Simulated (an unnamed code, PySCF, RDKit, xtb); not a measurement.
# Which structure has the formula C2H5BrZn?, part 2 of 2

Task: start from the formula C2H5BrZn, draw up candidate structures, narrow them down in stages, and characterise the one that lies lowest at 298.15 K.

xtb, the unnamed code and PySCF; isolated molecules.

### Step 13. Free energies and the winner

Energies in kcal/mol from c521; G adds the thermal terms to the CCSD(T)/def2-SVP + MP2/def2-TZVPP - MP2/def2-SVP energy. The columns left of the relaxed level are at the tight-binding geometries, except for labels with r, relaxed at the screening level.

| label | SMILES | spin | r2SCAN-D4/def2-SVP | PBE0-D3(BJ)/def2-SVP | HF/def2-SVP | MP2/def2-SVP | CCSD(T)/def2-SVP + MP2/def2-TZVPP - MP2/def2-SVP | G | share at equilibrium | T1 |
| --- | --- | --- | --- | --- | --- | --- | --- | --- | --- | --- |
| c521 | C[CH2][Zn][Br] | singlet | 0.0 | 0.0 | 0.0 | 0.0 | 0.0 | 0.0 | 100.0 % | 0.010 |
| c566ar | [CH3][Zn][CH2]Br | singlet | 38.6 | 43.1 | 50.2 | 45.3 | 39.2 | 36.7 | < 0.1 % | 0.011 |

Lowest found: c521, `C[CH2][Zn][Br]`, a singlet of point group Cs. Bond lengths: C1–C2 1.526 Å, C2–Zn4 1.948 Å, Br3–Zn4 2.255 Å, C2–H5 1.104 Å, C1–H6 1.102 Å, C1–H7 1.104 Å, C1–H8 1.102 Å, C2–H9 1.104 Å. Some angles: C1–C2–Zn4 115.1°, C2–Zn4–Br3 179.9°, C1–C2–H5 110.6°, C1–C2–H9 110.6°, Zn4–C2–H5 107.1°, Zn4–C2–H9 107.1°, C2–C1–H6 112.2°, C2–C1–H7 111.5°, C2–C1–H8 112.2°, H5–C2–H9 105.7°.

```xyz
9

C     0.1207   -0.9185   -0.0380
C    -1.0024    0.0408   -0.4219
Br   -0.2568    2.3866   -3.8277
Zn   -0.6559    1.1275   -2.0005
H    -1.2226    0.7342    0.4079
H     1.0623   -0.3909    0.1821
H    -0.1355   -1.5023    0.8627
H     0.3391   -1.6451   -0.8366
H    -1.9397   -0.5118   -0.6070
```

### Step 14. Density, orbitals and dipole (PBE0/def2-TZVPD)

The input, input.yaml:

```yaml
crystal:
  periodic: [false, false, false]
  atoms:
    - {symbol: C, position_ang: [0.120726, -0.918489, -0.038027]}
    - {symbol: C, position_ang: [-1.002402, 0.040756, -0.421937]}
    - {symbol: Br, position_ang: [-0.256845, 2.386569, -3.827725]}
    - {symbol: Zn, position_ang: [-0.655919, 1.127508, -2.000547]}
    - {symbol: H, position_ang: [-1.222601, 0.734199, 0.407947]}
    - {symbol: H, position_ang: [1.062308, -0.390907, 0.182099]}
    - {symbol: H, position_ang: [-0.135531, -1.502301, 0.862670]}
    - {symbol: H, position_ang: [0.339077, -1.645084, -0.836601]}
    - {symbol: H, position_ang: [-1.939654, -0.511831, -0.607008]}
basis:
  gaussian:
    orbitals: def2-TZVPD
hamiltonian:
  xc: pbe0
output: {forces: true, orbitals: {seedname: orbitals}}
```

Launch:

```console
$ dft run input.yaml --threads 2 --pin off --max-ram 4350MiB --events-out events.jsonl --progress --plain --runs-dir runs
```

Output (excerpt; [...] marks lines left out):

```text
Warning: RAYON_NUM_THREADS=2 ignored (pool sized by the plan → 2); use --threads N
Functional definition: PBE0
  name "PBE0"
[...]
1612 factors; their error is unknown
[...]
mean field -120606.70283338 eV, -4432.2145789672 hartree, gradient 4.8e-5 eV, S^2 0.000000; 0 other end points of the search recorded, 0 dependent functions left out
[...]
reference -120606.70287866 eV, -4432.2145806313 hartree; 41, 41 occupied and 186, 186 virtual orbitals, 1612 factors
[...]
Atom 4 at    -1.222601     0.734199     0.407947 Å, force     0.070892    -0.176633    -0.220839 eV/Å
Atom 5 at     1.062308    -0.390907     0.182099 Å, force    -0.247601    -0.124611    -0.060765 eV/Å
Atom 6 at    -0.135531    -1.502301     0.862670 Å, force     0.037960     0.156053    -0.219505 eV/Å
Atom 7 at     0.339077    -1.645084    -0.836601 Å, force    -0.063762     0.193558     0.196807 eV/Å
Atom 8 at    -1.939654    -0.511831    -0.607008 Å, force     0.252610     0.140416     0.037274 eV/Å
Dipole moment:    -0.094868    -0.307460     0.444385 e Å
```

Run time: 12 s. Hardware: 2 threads of Intel Xeon at 2.70GHz, shared host; peak memory 0.8 GiB.

### Step 15. Frequencies after a tight-binding relaxation (GFN2-xTB)

The input, start.xyz:

```xyz
9
c521
C      0.120726    -0.918489    -0.038027
C     -1.002402     0.040756    -0.421937
Br    -0.256845     2.386569    -3.827725
Zn    -0.655919     1.127508    -2.000547
H     -1.222601     0.734199     0.407947
H      1.062308    -0.390907     0.182099
H     -0.135531    -1.502301     0.862670
H      0.339077    -1.645084    -0.836601
H     -1.939654    -0.511831    -0.607008
```

Launch:

```console
$ xtb start.xyz --gfn 2 --ohess tight
```

Output (excerpt; [...] marks lines left out):

```text
[...]
         ::                     SUMMARY                     ::
         :::::::::::::::::::::::::::::::::::::::::::::::::::::
         :: total energy             -11.484077053502 Eh    ::
         :: gradient norm              0.000071070910 Eh/a0 ::
         :: HOMO-LUMO gap              4.156109062539 eV    ::
         ::.................................................::
         :: SCC energy               -11.588020663683 Eh    ::
         :: -> isotropic ES            0.047106838846 Eh    ::
         :: -> anisotropic ES          0.003547033540 Eh    ::
         :: -> anisotropic XC         -0.004620729311 Eh    ::
         :: -> dispersion             -0.004423801063 Eh    ::
         :: repulsion energy           0.103943610181 Eh    ::
         :: add. restraining           0.000000000000 Eh    ::
         :: total charge               0.000000000000 e     ::
         :::::::::::::::::::::::::::::::::::::::::::::::::::::
[...]
          | TOTAL ENERGY              -11.484077053499 Eh   |
          | TOTAL ENTHALPY            -11.412284721580 Eh   |
          | TOTAL FREE ENERGY         -11.453094339305 Eh   |
          | GRADIENT NORM               0.000071048008 Eh/α |
[...]
```

### Step 16. Electronic excitations (TD-B3LYP/def2-SVPD)

An in-house driver calls PySCF's response routines at TD-B3LYP/def2-SVPD; it has no typed input.

Output:

```text
coarse grid: 37496 points
cycle   1  E = -4432.2046334012  dE = -1.283e+00  |g| = 7.295e-01  |ddm| = 3.995e+00
cycle   2  E = -4432.0685936320  dE =  1.360e-01  |g| = 1.136e+00  |ddm| = 3.218e+00
cycle   3  E = -4432.3014278031  dE = -2.328e-01  |g| = 5.365e-02  |ddm| = 2.054e+00
cycle   4  E = -4432.3018155530  dE = -3.877e-04  |g| = 2.305e-02  |ddm| = 1.036e-01
cycle   5  E = -4432.3019485911  dE = -1.330e-04  |g| = 1.069e-02  |ddm| = 4.526e-02
cycle   6  E = -4432.3019720240  dE = -2.343e-05  |g| = 1.915e-03  |ddm| = 1.372e-02
cycle   7  E = -4432.3019728177  dE = -7.936e-07  |g| = 2.661e-04  |ddm| = 2.816e-03
final grid: 75392 points
cycle   8  E = -4432.3018957206  dE = -1.065e-07  |g| = 3.755e-04  |ddm| = 3.183e-03
cycle   9  E = -4432.3018956697  dE =  5.095e-08  |g| = 5.682e-04  |ddm| = 1.288e-03
cycle  10  E = -4432.3018957595  dE = -8.980e-08  |g| = 4.074e-05  |ddm| = 7.912e-04
cycle  11  E = -4432.3018957598  dE = -3.074e-10  |g| = 1.219e-05  |ddm| = 6.740e-05
converged SCF energy = -4432.3018957598

Static polarisability (au): isotropic 74.863, principal 58.548 61.970 104.072

Singlet excitations
state   eV       nm        f      main configurations
  1   5.8991    210.2   0.02711   H-1->L 0.97
  2   5.9015    210.1   0.02418   H-2->L 0.94
  3   6.0672    204.4   0.10619   H->L 0.55, H->L+1 0.35
  4   6.1939    200.2   0.16717   H->L+1 0.59, H->L 0.30
  5   6.2261    199.1   0.02117   H->L+2 0.95
  6   6.2729    197.7   0.00134   H-1->L+1 0.93
  7   6.3342    195.7   0.00498   H-2->L+1 0.53, H-1->L+2 0.45
  8   6.3598    194.9   0.00001   H-2->L+2 0.94

Triplet excitations (Tamm-Dancoff, eV): 5.0950 5.6238 5.6265
```

The roots found:

| excited state | energy (eV) | strength |
| --- | --- | --- |
| 1 | 5.899 | 0.0271 |
| 2 | 5.902 | 0.0242 |
| 3 | 6.067 | 0.1062 |
| 4 | 6.194 | 0.1672 |
| 5 | 6.226 | 0.0212 |
| 6 | 6.273 | 0.0013 |
| 7 | 6.334 | 0.0050 |
| 8 | 6.360 | 0.0000 |

### Step 17. NMR shieldings (GIAO PBE0/pcSseg-1)

An in-house driver calls PySCF's response routines at GIAO PBE0/pcSseg-1; it has no typed input.

Output:

```text
coarse grid: 37496 points
cycle   1  E = -4431.5899819022  dE = -1.447e+00  |g| = 1.227e+00  |ddm| = 2.754e+00
cycle   2  E = -4431.4039505654  dE =  1.860e-01  |g| = 1.908e+00  |ddm| = 1.463e+00
cycle   3  E = -4431.7029473218  dE = -2.990e-01  |g| = 2.250e-01  |ddm| = 9.161e-01
cycle   4  E = -4431.7051448772  dE = -2.198e-03  |g| = 5.289e-02  |ddm| = 7.944e-02
cycle   5  E = -4431.7056948684  dE = -5.500e-04  |g| = 1.811e-02  |ddm| = 5.330e-02
cycle   6  E = -4431.7057714282  dE = -7.656e-05  |g| = 2.819e-03  |ddm| = 1.663e-02
cycle   7  E = -4431.7057733935  dE = -1.965e-06  |g| = 1.086e-03  |ddm| = 3.389e-03
final grid: 75392 points
cycle   8  E = -4431.7057638214  dE =  3.140e-08  |g| = 1.440e-03  |ddm| = 2.127e-03
cycle   9  E = -4431.7057635013  dE =  3.201e-07  |g| = 2.209e-03  |ddm| = 2.487e-03
cycle  10  E = -4431.7057642059  dE = -7.046e-07  |g| = 3.947e-04  |ddm| = 1.344e-03
cycle  11  E = -4431.7057642206  dE = -1.468e-08  |g| = 2.603e-05  |ddm| = 1.587e-04
cycle  12  E = -4431.7057642208  dE = -1.564e-10  |g| = 7.326e-06  |ddm| = 2.816e-05
converged SCF energy = -4431.7057642208

GIAO shielding tensors (ppm)
atom      isotropic    diamagn.    paramagn.     s11        s22        s33       span
  0 C      171.945     245.320     -73.375    163.691    165.573    186.569     22.878
  1 C      179.419     246.115     -66.696    168.804    176.204    193.250     24.446
  2 Br    2828.889    3123.435    -294.547   2670.389   2689.821   3126.456    456.067
  3 Zn    1642.489    2520.995    -878.506   1186.554   1229.716   2511.197   1324.643
  4 H       30.373      29.370       1.003     24.771     29.002     37.346     12.574
  5 H       29.956      29.782       0.174     24.887     28.788     36.194     11.308
  6 H       29.762      28.800       0.962     24.353     26.920     38.013     13.660
  7 H       29.957      28.891       1.066     24.897     28.776     36.197     11.300
  8 H       30.373      28.334       2.039     24.774     29.001     37.345     12.572
```

Isotropic shieldings, averaged over atoms that the bond graph makes equivalent (absolute, not shifts; non-relativistic, which misses 10 ppm and more beside bromine and heavier atoms):

| atoms | shielding (ppm) |
| --- | --- |
| C1 | 171.9 |
| C2 | 179.4 |
| Br3 | 2828.9 |
| Zn4 | 1642.5 |
| H5, H9 | 30.37 |
| H6, H7, H8 | 29.89 |

### Step 18. The cation at the same geometry (PBE0/def2-TZVPD)

Edit input.yaml of step 14 so:

```diff
@@ -15,4 +15,7 @@
     orbitals: def2-TZVPD
+total_charge: 1
 hamiltonian:
-  xc: pbe0
-output: {forces: true, orbitals: {seedname: orbitals}}
+  xc: {name: PBE0}
+magnetization:
+  spin_polarized: true
+  initial_magnetization: 1
```

Launch:

```console
$ dft run input.yaml --threads 2 --pin off --max-ram 4350MiB --events-out events.jsonl --progress --plain --runs-dir runs
```

Output (excerpt; [...] marks lines left out):

```text
Warning: RAYON_NUM_THREADS=2 ignored (pool sized by the plan → 2); use --threads N
Functional definition: PBE0
  name "PBE0"
[...]
1612 factors; their error is unknown
[...]
mean field -120596.92132034 eV, -4431.8551149931 hartree, gradient 5.9e-6 eV, S^2 0.759350; 6 other end points of the search recorded, 0 dependent functions left out
reference -120596.92135816 eV, -4431.8551163832 hartree; 41, 40 occupied and 186, 187 virtual orbitals, 1612 factors
Total energy: -120596.92135816 eV, -4431.8551163832 hartree
```

Wall time 3.5 min (2 threads of Intel Xeon at 2.70GHz, shared host); peak memory 1.6 GiB.

Difference from the parent: 9.78 eV.

### Step 19. The anion at the same geometry (PBE0/def2-TZVPD)

The input, input.yaml:

```yaml
crystal:
  periodic: [false, false, false]
  atoms:
    - symbol: C
      position_ang: [0.120726, -0.918489, -0.038027]
    - symbol: C
      position_ang: [-1.002402, 0.040756, -0.421937]
    - symbol: Br
      position_ang: [-0.256845, 2.386569, -3.827725]
    - symbol: Zn
      position_ang: [-0.655919, 1.127508, -2.000547]
    - symbol: H
      position_ang: [-1.222601, 0.734199, 0.407947]
    - symbol: H
      position_ang: [1.062308, -0.390907, 0.182099]
    - symbol: H
      position_ang: [-0.135531, -1.502301, 0.862670]
    - symbol: H
      position_ang: [0.339077, -1.645084, -0.836601]
    - symbol: H
      position_ang: [-1.939654, -0.511831, -0.607008]
basis:
  gaussian: {orbitals: def2-TZVPD}
total_charge: -1
magnetization: {spin_polarized: true, initial_magnetization: 1}
hamiltonian: {xc: pbe0}
scf: {lower_state_search: "off"}
```

Launch:

```console
$ dft run input.yaml --threads 2 --pin off --max-ram 4350MiB --events-out events.jsonl --progress --plain --runs-dir runs
```

Output (excerpt; [...] marks lines left out):

```text
Warning: RAYON_NUM_THREADS=2 ignored (pool sized by the plan → 2); use --threads N
Functional definition: PBE0
  name "PBE0"
[...]
1612 factors; their error is unknown
[...]
mean field -120606.19676785 eV, -4432.1959814020 hartree, gradient 2.0e-6 eV, S^2 0.750640; 0 other end points of the search recorded, 0 dependent functions left out
reference -120606.19681223 eV, -4432.1959830332 hartree; 42, 41 occupied and 185, 186 virtual orbitals, 1612 factors
Total energy: -120606.19681223 eV, -4432.1959830332 hartree
Checks for a lower state left out: stability, starts, cluster_reference, orbital_swaps, neighbouring_geometries, increment
```

Wall time 24 s (2 threads of Intel Xeon at 2.70GHz, shared host); peak memory 1 GiB.

Parent less the species with the added electron: -0.51 eV. The extra electron isn't bound at this geometry, so the number measures the basis, not the molecule.

### Step 20. The triplet at the same geometry (PBE0/def2-TZVPD)

Edit input.yaml of step 19 so:

```diff
@@ -23,5 +23,3 @@
   gaussian: {orbitals: def2-TZVPD}
-total_charge: -1
-magnetization: {spin_polarized: true, initial_magnetization: 1}
+magnetization: {spin_polarized: true, initial_magnetization: 2}
 hamiltonian: {xc: pbe0}
-scf: {lower_state_search: "off"}
```

Launch:

```console
$ dft run input.yaml --threads 2 --pin off --max-ram 4350MiB --events-out events.jsonl --progress --plain --runs-dir runs
```

Output (excerpt; [...] marks lines left out):

```text
Warning: RAYON_NUM_THREADS=2 ignored (pool sized by the plan → 2); use --threads N
Functional definition: PBE0
  name "PBE0"
[...]
1612 factors; their error is unknown
[...]
mean field -120601.41910325 eV, -4432.0204054666 hartree, gradient 1.2e-5 eV, S^2 2.005233; 8 other end points of the search recorded, 0 dependent functions left out
reference -120601.41915041 eV, -4432.0204071998 hartree; 42, 40 occupied and 185, 187 virtual orbitals, 1612 factors
Total energy: -120601.41915041 eV, -4432.0204071998 hartree
```

It took 45 s on 2 threads of Intel Xeon at 2.70GHz, shared host; peak memory 1.1 GiB.

It lies 5.28 eV above the singlet.

### Step 21. Summary of results

The summary covers parts 1 to 2.

| quantity | value |
| --- | --- |
| lowest structure found | C[CH2][Zn][Br], singlet, Cs |
| next finalist | [CH3][Zn][CH2]Br, singlet, 36.7 kcal/mol higher in G |
| share at equilibrium, among the finalists | 100.0 % |
| funnel | 13 starts, 13 minima at GFN2-xTB, 7 screening runs, 1 rescued, 3 relaxed, 2 ranked |
| harmonic wavenumbers, lowest and highest (PBE0-D3(BJ)/def2-SVP) | 65 and 3143 cm⁻¹ |
| rotational constants, same geometry | 0.6985, 0.0332, 0.03208 cm⁻¹ |
| dipole moment (PBE0/def2-TZVPD) | 2.64 D |
| HOMO energy (PBE0/def2-TZVPD) | -7.83 eV |
| LUMO energy (PBE0/def2-TZVPD) | -0.69 eV |
| HOMO–LUMO gap (PBE0/def2-TZVPD) | 7.14 eV |
| lowest excitation (TD-B3LYP/def2-SVPD) | 5.90 eV (f = 0.027) |
| lowest triplet excitation, same level, Tamm-Dancoff | 5.09 eV |
| vertical ionisation energy | 9.78 eV |
| vertical electron affinity | -0.51 eV (unbound: the value depends on the basis) |
| vertical triplet less singlet | +5.28 eV |

The search ends on `C[CH2][Zn][Br]`. Among the finalists first place is clear (36.7 kcal/mol); structures outside the list aren't covered. r2SCAN-D4/def2-SVP, PBE0-D3(BJ)/def2-SVP, HF/def2-SVP and MP2/def2-SVP already put its bonding pattern lowest among the structures in one piece. Lowest found is not proven lowest: the search is finite, and each finalist counts with one conformer. Patterns outside the rules of the enumeration were met only by chance.
